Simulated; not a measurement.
**SiH2O2F2 (SMILES O[Si](O)(F)F) at CAM-B3LYP/def2-SVP**

What is the electronic atomisation energy of SiH2O2F2 at CAM-B3LYP/def2-SVP? 

The results are computed with an electronic-structure code.

82 further runs of the same task are left out: 82 set aside as unsound or not needed.

### Step 1. Starting point

The species is SiH2O2F2 (7 atoms), meant as a singlet with charge 0. As SMILES, `O[Si](O)(F)F`. The shape is that of a PBE0-D4/def2-TZVP optimisation. This is one conformer, not always the lowest.

Bond lengths: O1–Si2 1.609 Å, Si2–O3 1.609 Å, Si2–F4 1.583 Å, Si2–F5 1.583 Å, O1–H6 0.957 Å, O3–H7 0.957 Å. Angles: O1–Si2–O3 107.3°, O1–Si2–F4 112.2°, O1–Si2–F5 110.1°, O3–Si2–F4 110.1°, O3–Si2–F5 112.2°, F4–Si2–F5 104.9°, Si2–O1–H6 118.9°, Si2–O3–H7 118.9°.

### Step 2. The energy at CAM-B3LYP/def2-SVP

Contents of in.yaml:

```yaml
crystal:
  periodic: [false, false, false]
  atoms:
    - {symbol: O, position_ang: [-1.123000, 0.443800, 0.890500]}
    - {symbol: Si, position_ang: [-0.011100, -0.018100, -0.177300]}
    - {symbol: O, position_ang: [1.321200, -0.386600, 0.646700]}
    - {symbol: F, position_ang: [-0.483500, -1.262700, -1.033600]}
    - {symbol: F, position_ang: [0.238000, 1.131800, -1.236100]}
    - {symbol: H, position_ang: [-1.829300, 1.022300, 0.602200]}
    - {symbol: H, position_ang: [1.948900, -0.998500, 0.262000]}
basis:
  gaussian: {orbitals: def2-SVP}
accuracy: high
hamiltonian: {xc: {name: CAM-B3LYP}}
output: {orbitals: {seedname: orbitals}}
```

Started as:

```
$ dft run in.yaml --threads 1 --pin off --max-ram 3480MiB --events-out events.jsonl --progress --plain --runs-dir runs
```

The log of the run:

```text
Warning: RAYON_NUM_THREADS=1 ignored (pool sized by the plan → 1); use --threads N
Functional definition: CAM-B3LYP
  name "CAM-B3LYP"
  parameter alpha = 0.19
  parameter beta = 0.46
  parameter omega = 0.33/bohr
  parameter ac = 0.81
  exchange = (1 - alpha - beta)*b88_x + beta*b88_x_sr(omega) + alpha*exact_x + beta*exact_x_lr(omega)
  correlation = (1 - ac)*vwn5_c + ac*lyp_c
1728 factors; integrals over basis functions are off by at most 3.3e-9 eV
343 factors; integrals over basis functions are off by at most 1.9e-9 eV
mean field evaluation 1: about -17423.7439 eV, gradient 7.0e1 eV
mean field evaluation 2: about -17421.3169 eV, gradient 8.1e1 eV
mean field evaluation 4: about -17431.4986 eV, gradient 2.1e0 eV
mean field evaluation 8: about -17431.6592 eV, gradient 1.4e-1 eV
mean field evaluation 16: about -17431.6592 eV, gradient 1.5e-5 eV
mean field -17431.65921127 eV, -640.6016604111 hartree, gradient 7.0e-8 eV, S^2 0.000000; 0 other end points of the search recorded, 0 dependent functions left out
reference -17431.65922769 eV, -640.6016610148 hartree; 25, 25 occupied and 59, 59 virtual orbitals, 1728 factors
Total energy: -17431.65922769 eV, -640.6016610148 hartree
```

Wall time 4.2 s (1 thread of Intel Xeon 6975P-C (Granite Rapids), shared host); peak memory 0.31 GiB.

### Step 3. The F atom

Contents of in.yaml:

```yaml
basis:
  gaussian:
    orbitals: def2-SVP
crystal:
  periodic: [false, false, false]
  atoms:
    - {symbol: F, position_ang: [0.000000, 0.000000, 0.000000]}
magnetization:
  spin_polarized: true
  initial_magnetization: 1
total_charge: 0
hamiltonian:
  xc: {name: CAM-B3LYP}
accuracy: high
```

Run the same way, it converges to -99.61656 Eh (log not shown).

### Step 4. The H atom at the same level

Contents of in.yaml:

```yaml
crystal:
  periodic: [false, false, false]
  atoms:
    - {symbol: H, position_ang: [0.000000, 0.000000, 0.000000]}
basis:
  gaussian: {orbitals: def2-SVP}
magnetization: {spin_polarized: true, initial_magnetization: 1}
hamiltonian: {xc: {name: CAM-B3LYP}}
accuracy: high
```

Run the same way, it converges to -0.49790 Eh (log not shown).

### Step 5. The O atom, same level

Contents of in.yaml:

```yaml
crystal:
  periodic: [false, false, false]
  atoms:
    - {symbol: O, position_ang: [0.000000, 0.000000, 0.000000]}
basis:
  gaussian:
    orbitals: def2-SVP
total_charge: 0
magnetization:
  spin_polarized: true
  initial_magnetization: 2
hamiltonian:
  xc: {name: CAM-B3LYP}
accuracy: high
```

Run the same way, it converges to -74.97732 Eh (log not shown).

### Step 6. The Si atom

Contents of job.yaml:

```yaml
crystal:
  periodic: [false, false, false]
  atoms:
    - {symbol: Si, position_ang: [0.000000, 0.000000, 0.000000]}
basis:
  gaussian: {orbitals: def2-SVP}
hamiltonian: {xc: {name: CAM-B3LYP}}
magnetization: {spin_polarized: true, initial_magnetization: 2}
accuracy: high
```

Started as:

```
$ dft run job.yaml --threads 1 --pin off --max-ram 3480MiB --events-out events.jsonl --progress --plain --runs-dir runs
```

The log of the run:

```text
Warning: RAYON_NUM_THREADS=1 ignored (pool sized by the plan → 1); use --threads N
[... 8 set-up lines as earlier in the session ...]
134 factors; integrals over basis functions are off by at most 2.5e-9 eV
77 factors; integrals over basis functions are off by at most 5.9e-10 eV
mean field evaluation 1: about -7871.6174 eV, gradient 1.9e0 eV
mean field evaluation 2: about -7871.6601 eV, gradient 4.9e-1 eV
mean field evaluation 4: about -7871.6647 eV, gradient 7.9e-2 eV
mean field evaluation 8: about -7871.6648 eV, gradient 3.3e-4 eV
mean field evaluation 16: about -7871.6648 eV, gradient 1.1e-8 eV
mean field -7871.66476322 eV, -289.2783444423 hartree, gradient 1.1e-8 eV, S^2 2.003001; 0 other end points of the search recorded, 0 dependent functions left out
reference -7871.66477382 eV, -289.2783448317 hartree; 8, 6 occupied and 10, 12 virtual orbitals, 134 factors
Total energy: -7871.66477382 eV, -289.2783448317 hartree
```

It took 0.36 s on 1 thread of Intel Xeon 6975P-C (Granite Rapids), shared host.

### Step 7. Summary of results

At CAM-B3LYP/def2-SVP:

| quantity | value |
| --- | --- |
| molecule: total energy | -640.60166 Eh |
| molecule: HOMO energy | -11.33 eV |
| molecule: LUMO energy | 1.73 eV |
| molecule: HOMO–LUMO gap | 13.06 eV |
| F atom: total energy | -99.61656 Eh |
| F atom: ⟨S²⟩ | 0.751 |
| H atom: total energy | -0.49790 Eh |
| H atom: ⟨S²⟩ | 0.750 |
| O atom: total energy | -74.97732 Eh |
| O atom: ⟨S²⟩ | 2.002 |
| Si atom: total energy | -289.27834 Eh |
| Si atom: ⟨S²⟩ | 2.003 |
| electronic atomisation energy | 31.015 eV |

What this shows: Taking the molecule apart into free atoms costs 31.01 eV (2992 kJ/mol), before zero-point energy and without spin-orbit coupling.
